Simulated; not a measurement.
H6NOPSi, SMILES O[SiH2]NP: vertical energies of changing the electron count, run with the Python package of the program (0.2.0).

Script `h6nopsi.py`:
```python
'''Removing and adding an electron on H6NOPSi at fixed geometry.'''

from dataclasses import dataclass

import dft as az


@dataclass(frozen=True)
class RunConfig:
    basis: str = 'def2-SVPD'
    functional: str = 'R2SCAN0'


settings = RunConfig()


def single_point(molecule, charge=0, unpaired=0):
    calc = molecule.calculation().basis(gaussian=settings.basis).functional(settings.functional)
    if charge:
        calc = calc.charge(charge)
    if unpaired:
        calc = calc.spin('collinear', total=unpaired)
    report = calc.run(threads=1).report
    if report['published_state_doubts']:
        print('  doubts:', report['published_state_doubts'])
    return report['free_energy_ev']

GEOMETRY = '''
O    -0.86320    0.11600   -2.04450
Si    0.11170    0.36760   -0.78330
N    -0.55050   -0.64630    0.39500
P     0.30350   -0.52850    1.92840
H    -1.84650    0.24090   -1.84150
H     0.06770    1.79290   -0.33290
H     1.50420   -0.07810   -1.13070
H    -0.45110   -1.58420    0.04680
H     0.20660    0.88230    2.17750
H     1.60080   -0.61370    1.58820
'''

molecule = az.Crystal.molecule()
for line in GEOMETRY.strip().splitlines():
    symbol, *xyz = line.split()
    molecule = molecule.atom(symbol, [float(v) for v in xyz])

# total-energy differences at one geometry
parent = single_point(molecule, 0, 0)
cation = single_point(molecule, 1, 1)
print(f'E(N)   = {parent:.5f} eV')
print(f'E(N-1) = {cation:.5f} eV  (1 unpaired)')
print(f'vertical ionisation energy {cation - parent:.3f} eV')
anion = single_point(molecule, -1, 1)
print(f'E(N+1) = {anion:.5f} eV  (1 unpaired)')
print(f'vertical electron affinity {parent - anion:.3f} eV' + ('' if anion < parent else ' (unbound in this basis)'))
print(f'fundamental gap IP - EA = {cation + anion - 2 * parent:.3f} eV')
```

What does it cost to change the electron count at this fixed geometry?

At this unrelaxed geometry removing an electron costs 9.15 eV and an added one is unbound in this basis (by 1.24 eV).

What the script printed:

Running `python h6nopsi.py` prints:
```text
E(N)   = -20790.44384 eV
E(N-1) = -20781.29228 eV  (1 unpaired)
vertical ionisation energy 9.152 eV
E(N+1) = -20789.20852 eV  (1 unpaired)
vertical electron affinity -1.235 eV (unbound in this basis)
fundamental gap IP - EA = 10.387 eV
```

Caveats:
- Total energies depend on the basis set; only differences at equal settings carry meaning.
- The geometry is a force-field or estimated start, not a minimum of this method, and the basis set is short of its limit. All parts are taken at fixed geometry, without zero-point energy. At an unrelaxed start these energies can be a whole eV from those at the minimum, and a small affinity can change sign.
- A negative electron affinity means that the anion is unbound here; its size hangs on the basis and tends to about zero as the basis grows, and so does its part in any gap built on it.
- Timing: 73 s on 1 thread of Arm Neoverse V1, on a shared host, peak memory 0.51 GiB.
